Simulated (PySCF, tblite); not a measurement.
# C4H8F2GeO: geometry, infrared bands and NMR shifts

What infrared bands and NMR shifts should C4H8F2GeO (`FCO[C@@H]1[CH2][GeH2][C@H]1F`) show?

The runs use tblite 0.8.0 and PySCF 2.14.0, with density-fitted response routines of our own; the level of theory stands in each step. All values are computed, except where a source is named. Atoms are numbered from 0 throughout.

## Step 1: The molecule as given

16 atoms, charge 0, multiplicity 1; geometry from: force field or distance geometry start.

Bonds of the start (Å): F0–C1 1.39, C1–O2 1.39, O2–C3 1.41, C3–C4 1.52, C4–Ge5 1.94, Ge5–C6 1.94, C6–F7 1.39, C6–C3 1.54, C1–H8 1.12, C1–H9 1.11, C3–H10 1.13, C4–H11 1.11, C4–H12 1.11, Ge5–H13 1.54, Ge5–H14 1.56, C6–H15 1.12.

## Step 2: Optimising the geometry with GFN2-xTB

The job: settings as JSON, then the geometry in Å.

```
{"job": {"kind": "relax", "xc": "GFN2-xTB", "basis": "xTB"}, "charge": 0, "multiplicity": 1}
F      3.242100     1.328700     0.636100
C      2.298800     0.314600     0.643100
O      1.287400     0.609700    -0.263500
C      0.255400    -0.354000    -0.191100
C     -0.656400    -0.284900    -1.403900
Ge    -2.249200     0.215800    -0.424500
C     -0.804800     0.024700     0.853800
F     -1.055400    -1.015700     1.734600
H      1.911600     0.218700     1.690100
H      2.817200    -0.632800     0.369700
H      0.630600    -1.406300    -0.053700
H     -0.362000     0.510800    -2.124500
H     -0.787200    -1.269700    -1.893100
H     -3.285000    -0.925800    -0.341900
H     -2.659200     1.702000    -0.645600
H     -0.591600     0.973000     1.403100
```

Started as:

```
$ OMP_NUM_THREADS=1 python probes_run.py task.json out
```

The driver reads the jobs from task.json and runs them one after another.

**Question.** This job is followed by: GFN2-xTB harmonic vibrations, gas phase; GIAO PBE0/pcSseg-1 NMR shielding, non-relativistic, gas phase. What will the session give for the following? strongest single infrared mode (GFN2-xTB); zero-point energy (GFN2-xTB); 13C shifts against TMS (PBE0/pcSseg-1); 1H shifts against TMS (PBE0/pcSseg-1); 19F shifts against CFCl3 (PBE0/pcSseg-1); 17O shifts against H2O (PBE0/pcSseg-1); 73Ge shifts against GeMe4 (PBE0/pcSseg-1); surface potential, least and greatest.

The runs gave:

| quantity | value |
| --- | --- |
| strongest single infrared mode (GFN2-xTB) | 2017 cm⁻¹, 456 km/mol |
| zero-point energy (GFN2-xTB) | 69.2 kcal/mol |
| 13C shifts against TMS (PBE0/pcSseg-1) | 107.7, 102.8, 90.2, 16.0 ppm |
| 1H shifts against TMS (PBE0/pcSseg-1) | 5.84, 5.82, 5.56, 4.53, 4.43, 4.34, 2.09, 1.71 ppm |
| 19F shifts against CFCl3 (PBE0/pcSseg-1) | -168.4, -211.3 ppm |
| 17O shifts against H2O (PBE0/pcSseg-1) | 135.4 ppm |
| 73Ge shifts against GeMe4 (PBE0/pcSseg-1) | -188 ppm |
| surface potential, least and greatest | -1.16 V and 1.19 V |

What this shows: Over 144 steps the energy fell by 0.680 eV; of the close pairs, Ge5–C6 changed most, 1.938 to 1.999 Å. No mode is imaginary among the 42: a minimum at this level. The strongest single mode, at 2017 cm⁻¹, moves mainly H13. GFN2-xTB is a fitted tight-binding method: band positions and strengths are rough. Its intensities can rank the bands wrongly. The most deshielded hydrogen is H15 (hydrogen on an sp3 CH bonded to F and Ge), at 5.84 ppm: its carbon carries F, hence the downfield position. At PBE0/pcSseg-1: The widest tensor belongs to F0: span 203 ppm, with a paramagnetic part of -136 ppm. Spin-orbit coupling is left out, which matters for shieldings and couplings at and beside the heavy atoms.

Wall times with 16 atoms in the input: PBE0/pcSseg-1 NMR shielding in PySCF, 82 s, on one thread of Arm Neoverse N1. Time covers all that its run computed. The hosts were shared, so times are rough.
